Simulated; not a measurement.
# Mn3N: a trial structure relaxed, part 3 of 3

Where does Mn3N go from the start given, anti-BiF3 (D0_3) type (Fm-3m, No. 225)?

DFT PBE, scalar-relativistic, plane waves, PAW. Earlier steps stand in the parts before.

## (5) A run with other settings

input.yaml reads:

```yaml
crystal:
  lattice:
    - [0.0, 2.7008411305, 2.7008411305]
    - [2.7008411305, 0.0, 2.7008411305]
    - [2.7008411305, 2.7008411305, 0.0]
  atoms:
    - { symbol: Mn, position: [0.5, 0.5, 0.5], spin: -2.4 }
    - { symbol: Mn, position: [0.25, 0.25, 0.25], spin: 0.68 }
    - { symbol: Mn, position: [0.75, 0.75, 0.75], spin: 0.68 }
    - { symbol: "N", position: [0.0, 0.0, 0.0], spin: -0.21 }
basis:
  ecutwfc: 420
kpoints:
  mp_grid: { grid: [14, 14, 14] }
hamiltonian:
  xc: pbe
scf:
  occupations: { method: gaussian, width: 0.1 }
  max_iter: 60
output:
  forces: true
  eigenvalues: true
  stress: true
magnetization:
  spin_polarized: true
relax:
  adjacent_minimum: "off"
  f_tol: 0.01
  max_steps: 80
  cell: { stress_tol: 0.05 }
total_charge: 6
```

Launch:

```sh
> dft run input.yaml --threads 1 --pin off --max-ram 2560MiB --backend cpu --events-out ev --progress --plain --runs-dir out
```

What it wrote:

```text
Warning: RAYON_NUM_THREADS=1 ignored (pool sized by the plan → 1); use --threads N
The last accepted step is kept in <dir> (removed where the run ends without a failure and the disk answers)
Engine: dft, aarch64-unknown-linux-gnu
Pseudopotentials: kind: paw
Pseudopotential: Mn, paw, valence charge 15, recommended cutoff 420 eV (normal), Mn.paw
Pseudopotential: N, paw, valence charge 5, recommended cutoff 420 eV (normal), N.paw
Functional definition: PBE
  parameter kappa = 0.804
  parameter beta = 0.06672455060314922
  exchange = pbe_x(kappa = kappa, mu = beta*pi^2/3)
  correlation = pbe_c(beta = beta)
Crystal: 4 atoms, lattice volume = 39.403 Å³
Basis set: ecut = 420 eV, 749 PW (Γ), exchange–correlation on 54×54×54 points (8 copies of the dense FFT grid, shifted against one another)
Bands: 29, of which v1, the nominal top of the filled ones, is band 22 counted from 1 (21 counted from 0)
Symmetry: 48 space group operations
Space group: Fm-3m (ITA 225), of the structure as read, at distance tolerance 3.4e-5 Å
Magnetic group: BNS 225.116 (UNI 1618), of the structure as read, at distance tolerance 3.4e-5 Å
k-points: 104 of 2744
Non-local potential: Mn, projectors of the file, l = 0: 3, l = 1: 2, l = 2: 3, l = 3: 1
Non-local potential: N, projectors of the file, l = 0: 2, l = 1: 2, l = 2: 1
PAW form: soft (Blöchl's): semilocal exchange-correlation on the pseudo side does not see the compensation charge
PAW one-centre angular grid: Mn, 590 points (default); XC on 64 Gauss nodes
PAW one-centre angular grid: N, 110 points (default); XC on 64 Gauss nodes
Initial density: superposition of atomic densities (chi_scale 0.1, normalization cell, long waves kept (reshape's long-wave potential 0.00 eV rms))
Starting moments: Σ|m| = 3.97 μB on 4 of 4 sites
Initial wavefunctions: pseudopotential atomic-orbital guess
Functional: x = pbe(κ = 0.804, μ = 0.2195149727645171), c = pbe(β = 0.06672455060314922)
SCF iter   1: F=—  HF=-12241.193983 eV  |F-HF|=—  |Δ(HF+E_count)|=         —  Δρ=5.41e-1 (↑5.27e-1 ↓5.41e-1)  dr2=3.80e2  dr2_m=2.46e0  M=-0.952 μB ∫|m|=4.900 μB  β_m=0.30  ethr=3.10e-3  ⟨swp⟩=3.4  Hψ=22609  notcnv=0
Mixer restart at iter 1: flushing history
preconditioner: auto → Kerker (q_TF=auto, 2.779 Å⁻¹)  [metal: Δε(μ)=0.002 eV  Ē_g=2.297 eV  σ=0.100 eV  W_gap=0.01  n_scr=14 (ndim 8)  ℏωp=26.5 eV  f_vac=0.000  D(μ)=13.06/eV (n_scr^D=330)]
spin=Collinear: Kerker preconditioning applied to the charge; magnetization (m = ρ↑ − ρ↓) channel mixes plain (no charge-response kernel on spin).
SCF iter   2: F=—  HF=-12186.885548 eV  |F-HF|=—  |Δ(HF+E_count)|=    5.43e1  Δρ=2.33e-1 (↑2.33e-1 ↓2.15e-1)  dr2=8.09e1  dr2_m=9.01e-1  M=-0.551 μB ∫|m|=5.081 μB  β_m=0.40  ethr=3.10e-3  ⟨swp⟩=4.3  Hψ=18237  notcnv=0  defer=7
SCF iter   3: F=—  HF=-12174.060341 eV  |F-HF|=—  |Δ(HF+E_count)|=    1.28e1  Δρ=5.98e-2 (↑5.57e-2 ↓5.98e-2)  dr2=2.05e0  dr2_m=4.71e-1  M=0.098 μB ∫|m|=5.344 μB  β_m=0.58  ethr=3.10e-3  ⟨swp⟩=6.8  Hψ=23041  notcnv=0  defer=233
SCF iter   4: F=—  HF=-12180.262133 eV  |F-HF|=—  |Δ(HF+E_count)|=    6.20e0  Δρ=8.01e-2 (↑3.49e-2 ↓8.01e-2)  dr2=2.67e0  dr2_m=5.70e-1  M=1.022 μB ∫|m|=5.944 μB  β_m=0.79  ethr=3.10e-3  ⟨swp⟩=4.6  Hψ=15440  notcnv=0  defer=266
SCF iter   5: F=—  HF=-12183.168643 eV  |F-HF|=—  |Δ(HF+E_count)|=    2.91e0  Δρ=4.79e-2 (↑4.79e-2 ↓4.12e-2)  dr2=1.45e-1  dr2_m=6.59e-1  M=2.200 μB ∫|m|=7.135 μB  β_m=0.90  ethr=3.10e-3  ⟨swp⟩=5.4  Hψ=16643  notcnv=0  defer=315
SCF iter   6: F=—  HF=-12185.045915 eV  |F-HF|=—  |Δ(HF+E_count)|=         —  Δρ=9.26e-2 (↑9.26e-2 ↓8.99e-2)  dr2=2.72e-1  dr2_m=2.91e0  M=3.498 μB ∫|m|=10.027 μB  β_m=1.00  ethr=3.29e-4  ⟨swp⟩=4.6  Hψ=14475  notcnv=0  defer=352
Mixer restart at iter 6: flushing history
SCF iter   7: F=—  HF=-12184.501145 eV  |F-HF|=—  |Δ(HF+E_count)|=   5.45e-1  Δρ=7.81e-3 (↑7.74e-3 ↓7.81e-3)  dr2=3.36e-2  dr2_m=6.09e-3  M=3.508 μB ∫|m|=10.179 μB  β_m=0.90  ethr=1.14e-4  ⟨swp⟩=5.0  Hψ=16173  notcnv=0  defer=360
SCF iter   8: F=—  HF=-12184.499542 eV  |F-HF|=—  |Δ(HF+E_count)|=   1.60e-3  Δρ=2.06e-2 (↑7.04e-3 ↓2.06e-2)  dr2=1.40e-1  dr2_m=4.50e-2  M=3.423 μB ∫|m|=10.454 μB  β_m=0.51  ethr=7.64e-5  ⟨swp⟩=3.9  Hψ=14193  notcnv=0  defer=350  recentre
SCF iter   9: F=—  HF=-12184.486473 eV  |F-HF|=—  |Δ(HF+E_count)|=   1.31e-2  Δρ=5.16e-3 (↑5.16e-3 ↓3.47e-3)  dr2=3.16e-3  dr2_m=5.04e-3  M=3.482 μB ∫|m|=10.319 μB  β_m=0.58  ethr=7.64e-5  ⟨swp⟩=3.7  Hψ=13899  notcnv=0  defer=402
SCF iter  10: F=—  HF=-12184.486553 eV  |F-HF|=—  |Δ(HF+E_count)|=   8.01e-5  Δρ=2.53e-3 (↑2.53e-3 ↓1.92e-3)  dr2=3.64e-3  dr2_m=5.74e-4  M=3.458 μB ∫|m|=10.380 μB  β_m=0.62  ethr=7.18e-6  ⟨swp⟩=2.6  Hψ=11439  notcnv=0  defer=397
SCF iter  11: F=—  HF=-12184.486106 eV  |F-HF|=—  |Δ(HF+E_count)|=   4.47e-4  Δρ=5.42e-4 (↑2.85e-4 ↓5.42e-4)  dr2=1.95e-4  dr2_m=1.05e-5  M=3.460 μB ∫|m|=10.430 μB  β_m=0.74  ethr=7.18e-6  ⟨swp⟩=2.7  Hψ=11223  notcnv=0  defer=398
SCF iter  12: F=—  HF=-12184.486296 eV  |F-HF|=—  |Δ(HF+E_count)|=   1.90e-4  Δρ=4.11e-4 (↑1.99e-4 ↓4.11e-4)  dr2=1.13e-4  dr2_m=1.03e-5  M=3.462 μB ∫|m|=10.429 μB  β_m=0.87  ethr=4.42e-7  ⟨swp⟩=2.1  Hψ=8113  notcnv=0  defer=398
SCF iter  13: F=—  HF=-12184.486325 eV  |F-HF|=—  |Δ(HF+E_count)|=   2.92e-5  Δρ=7.94e-5 (↑7.94e-5 ↓7.63e-5)  dr2=5.94e-6  dr2_m=1.07e-6  M=3.462 μB ∫|m|=10.431 μB  β_m=0.93  ethr=2.58e-7  ⟨swp⟩=2.1  Hψ=7838  notcnv=0  defer=397
SCF iter  14: F=—  HF=-12184.486309 eV  |F-HF|=—  |Δ(HF+E_count)|=   1.65e-5  Δρ=6.10e-5 (↑6.10e-5 ↓2.94e-5)  dr2=2.13e-6  dr2_m=2.35e-7  M=3.461 μB ∫|m|=10.431 μB  β_m=0.97  ethr=1.35e-8  ⟨swp⟩=2.9  Hψ=9282  notcnv=0  defer=397
SCF iter  15: F=—  HF=-12184.486310 eV  |F-HF|=—  |Δ(HF+E_count)|=   6.07e-7  Δρ=2.11e-5 (↑2.11e-5 ↓1.62e-5)  dr2=3.86e-7  dr2_m=2.64e-8  M=3.461 μB ∫|m|=10.431 μB  β_m=0.96  ethr=4.83e-9  ⟨swp⟩=2.0  Hψ=7633  notcnv=0  defer=397
SCF iter  16: F=—  HF=-12184.486310 eV  |F-HF|=—  |Δ(HF+E_count)|=   5.06e-9  Δρ=3.71e-6 (↑3.71e-6 ↓8.07e-7)  dr2=5.97e-9  dr2_m=1.15e-9  M=3.461 μB ∫|m|=10.431 μB  β_m=0.98  ethr=8.77e-10  ⟨swp⟩=2.4  Hψ=8717  notcnv=0  defer=397
iter 17 did not close the SCF: its close was put off until two iterations running show no level that it waits for move by more than its bar (scf_convergence_deferred on its scf_iter line)
SCF iter  17: F=-12184.486310 eV  HF=-12184.486310 eV  |F-HF|=7.57e-8  |Δ(HF+E_count)|=   8.60e-9  Δρ=9.69e-6 (↑5.54e-6 ↓9.69e-6)  dr2=8.04e-8  dr2_m=4.88e-9  M=3.461 μB ∫|m|=10.431 μB  β_m=0.98  ethr=1.36e-11  ⟨swp⟩=8.7  Hψ=29408  notcnv=0
iter 18 did not close the SCF: its close was put off until two iterations running show no level that it waits for move by more than its bar (scf_convergence_deferred on its scf_iter line)
SCF iter  18: F=-12184.486310 eV  HF=-12184.486310 eV  |F-HF|=6.27e-9  |Δ(HF+E_count)|=   4.90e-9  Δρ=2.77e-6 (↑1.58e-6 ↓2.77e-6)  dr2=6.88e-9  dr2_m=3.93e-10  M=3.461 μB ∫|m|=10.431 μB  β_m=0.99  ethr=1.36e-11  ⟨swp⟩=1.8  Hψ=16092  notcnv=0
SCF iter  19: F=-12184.486310 eV  HF=-12184.486310 eV  |F-HF|=1.45e-9  |Δ(HF+E_count)|=  3.46e-10  Δρ=1.38e-6 (↑6.97e-7 ↓1.38e-6)  dr2=1.53e-9  dr2_m=9.95e-11  M=3.461 μB ∫|m|=10.431 μB  ethr=1.36e-11  ⟨swp⟩=1.0  Hψ=12910  notcnv=0
SCF 1 converged in 19 iterations: F = -12184.486310 eV  dr2 = 1.53e-9
relax step   1: F+E_penalty+E_count = -12184.48630960 eV  Δ(F+E_penalty+E_count) = +0.000e0 eV  max|allowed force component| = 5.551e-17 eV/Å  Δτ_max = 0.0000 Å  P = +181.853 GPa  Ω = 39.403 Å³  (19 SCF iters, dr2 threshold 1.00e-7 eV, accepted)
[... from here on, the SCF cycles and remarks between the steps are left out ...]
relax step   2: F+E_penalty+E_count = -12167.22608260 eV  Δ(F+E_penalty+E_count) = +1.726e1 eV  max|allowed force component| = 8.789e-17 eV/Å  Δτ_max = 0.0000 Å  P = +118.204 GPa  Ω = 45.451 Å³  energy of the carried Pulay correction = -1.135e-2 eV  (11 SCF iters, dr2 threshold 4.00e-7 eV, accepted)
relax step   3: F+E_penalty+E_count = -12152.26344708 eV  Δ(F+E_penalty+E_count) = +1.496e1 eV  max|allowed force component| = 1.411e-16 eV/Å  Δτ_max = 0.0000 Å  P = +77.442 GPa  Ω = 52.088 Å³  energy of the carried Pulay correction = -2.209e-2 eV  (11 SCF iters, dr2 threshold 4.00e-7 eV, accepted)
relax step   4: F+E_penalty+E_count = -12139.24410245 eV  Δ(F+E_penalty+E_count) = +1.302e1 eV  max|allowed force component| = 1.203e-16 eV/Å  Δτ_max = 0.0000 Å  P = +49.422 GPa  Ω = 59.342 Å³  energy of the carried Pulay correction = -3.221e-2 eV  (11 SCF iters, dr2 threshold 4.00e-7 eV, accepted)
relax step   5: F+E_penalty+E_count = -12127.69072282 eV  Δ(F+E_penalty+E_count) = +1.155e1 eV  max|allowed force component| = 5.320e-17 eV/Å  Δτ_max = 0.0000 Å  P = +24.907 GPa  Ω = 67.240 Å³  energy of the carried Pulay correction = -4.172e-2 eV  (10 SCF iters, dr2 threshold 4.00e-7 eV, accepted)
relax step   6: F+E_penalty+E_count = -12116.98021115 eV  Δ(F+E_penalty+E_count) = +1.071e1 eV  max|allowed force component| = 1.012e-17 eV/Å  Δτ_max = 0.0000 Å  P = -0.858 GPa  Ω = 75.810 Å³  energy of the carried Pulay correction = -5.063e-2 eV  (12 SCF iters, dr2 threshold 4.00e-7 eV, accepted)
relax step   7: F+E_penalty+E_count = -12117.35913464 eV  Δ(F+E_penalty+E_count) = -3.789e-1 eV  max|allowed force component| = 1.156e-17 eV/Å  Δτ_max = 0.0000 Å  P = +0.132 GPa  Ω = 75.490 Å³  energy of the carried Pulay correction = -5.032e-2 eV  (7 SCF iters, dr2 threshold 4.00e-7 eV, accepted)
relax step   8: F+E_penalty+E_count = -12117.30888590 eV  Δ(F+E_penalty+E_count) = +5.025e-2 eV  max|allowed force component| = 1.735e-17 eV/Å  Δτ_max = 0.0000 Å  P = +0.009 GPa  Ω = 75.532 Å³  energy of the carried Pulay correction = -5.036e-2 eV  (6 SCF iters, dr2 threshold 4.33e-8 eV, accepted)
relax step   9: F+E_penalty+E_count = -12119.40913425 eV  Δ(F+E_penalty+E_count) = -2.100e0 eV  max|allowed force component| = 1.850e-17 eV/Å  Δτ_max = 0.0000 Å  P = +30.165 GPa  Ω = 75.532 Å³  stress off target by 3.02e1 GPa  SCF on the basis re-selected at this cell (its energy is not comparable with the rows above)  (14 SCF iters)
relax step  10: F+E_penalty+E_count = -12110.92129746 eV  Δ(F+E_penalty+E_count) = +8.488e0 eV  max|allowed force component| = 1.330e-17 eV/Å  Δτ_max = 0.0000 Å  P = +21.332 GPa  Ω = 85.025 Å³  energy of the carried Pulay correction = -1.692e-2 eV  (9 SCF iters, dr2 threshold 4.00e-7 eV, accepted)
relax step  11: F+E_penalty+E_count = -12103.65261727 eV  Δ(F+E_penalty+E_count) = +7.269e0 eV  max|allowed force component| = 5.782e-18 eV/Å  Δτ_max = 0.0000 Å  P = +14.392 GPa  Ω = 95.015 Å³  energy of the carried Pulay correction = -3.970e-2 eV  (10 SCF iters, dr2 threshold 4.00e-7 eV, accepted)
Crystal: 4 atoms, lattice volume = 105.759 Å³
Basis set: ecut = 420 eV, 2085 PW (Γ), exchange–correlation on 64×64×64 points (8 copies of the dense FFT grid, shifted against one another)
SCF iter   1: F=—  HF=-12097.612304 eV  |F-HF|=—  |Δ(HF+E_count)|=         —  Δρ=3.82e-2 (↑3.82e-2 ↓2.39e-2)  dr2=2.26e0  dr2_m=5.54e-1  M=1.994 μB ∫|m|=16.969 μB  β_m=0.30  ethr=3.10e-3  ⟨swp⟩=9.9  Hψ=33007  notcnv=0
preconditioner: auto → none  [metal: Δε(μ)=0.006 eV  Ē_g=4.891 eV  σ=0.100 eV  W_gap=0.03  n_scr=14 (ndim 8)  ℏωp=16.1 eV  f_vac=0.471  D(μ)=0.80/eV (n_scr^D=0)]
SCF iter   2: F=—  HF=-12097.140823 eV  |F-HF|=—  |Δ(HF+E_count)|=   4.71e-1  Δρ=1.12e-2 (↑1.12e-2 ↓9.16e-3)  dr2=1.11e-1  dr2_m=7.43e-2  M=2.004 μB ∫|m|=17.092 μB  β_m=0.32  ethr=3.10e-3  ⟨swp⟩=4.2  Hψ=14395  notcnv=0  defer=436
SCF iter   3: F=—  HF=-12097.146959 eV  |F-HF|=—  |Δ(HF+E_count)|=   6.14e-3  Δρ=7.09e-3 (↑7.09e-3 ↓5.85e-3)  dr2=3.03e-2  dr2_m=2.83e-2  M=2.009 μB ∫|m|=17.111 μB  β_m=0.57  ethr=2.53e-4  ⟨swp⟩=3.1  Hψ=10303  notcnv=0  defer=440
SCF iter   4: F=—  HF=-12097.170124 eV  |F-HF|=—  |Δ(HF+E_count)|=   2.32e-2  Δρ=3.18e-3 (↑3.18e-3 ↓2.40e-3)  dr2=1.62e-2  dr2_m=3.36e-3  M=2.009 μB ∫|m|=17.113 μB  β_m=0.48  ethr=6.88e-5  ⟨swp⟩=3.0  Hψ=11987  notcnv=0  defer=441
SCF iter   5: F=—  HF=-12097.169967 eV  |F-HF|=—  |Δ(HF+E_count)|=   1.57e-4  Δρ=9.87e-4 (↑9.87e-4 ↓7.61e-4)  dr2=1.15e-3  dr2_m=5.48e-4  M=2.007 μB ∫|m|=17.111 μB  β_m=0.73  ethr=3.68e-5  ⟨swp⟩=2.6  Hψ=11224  notcnv=0  defer=441
```

It took 6.2 min on 1 thread of Arm Neoverse V1, shared host.

## (6) Why it ended so

The job was cancelled at its limit on wall time. What it printed up to there is unfinished.

In the input, total_charge is 6. With this charge the calculation describes a differently charged system.

What to do: delete total_charge (the default then holds).

## (7) Ranking

What follows sums up all 3 parts.

Formation energies count from the elements, computed with the same settings in runs not shown here.

Rows marked E are candidates relaxed earlier by the same steps.

| candidate | start | space group at the end | atoms | volume (Å³/atom) | energy above the lowest (meV/atom) | gap on the mesh (eV) | formation energy (eV/atom) | largest moment (μB) |
| --- | --- | --- | --- | --- | --- | --- | --- | --- |
| E1 | Li3N type (P6/mmm, No. 191) | P6/mmm | 4 | 11.20 | 0.0 | 0.00 | +0.372 | 2.49 |
| A | anti-BiF3 (D0_3) type (Fm-3m, No. 225) | Fm-3m | 4 | 9.80 | 473.8 | 0.00 | +0.846 | 2.14 |

The lowest is E1, in P6/mmm; A follows 474 meV/atom higher. Other structures, not tried here, may lie lower. The lowest formation energy here, +0.37 eV/atom, is positive, so the elements lie lower than the structures tried; another structure of the compound can lie lower.
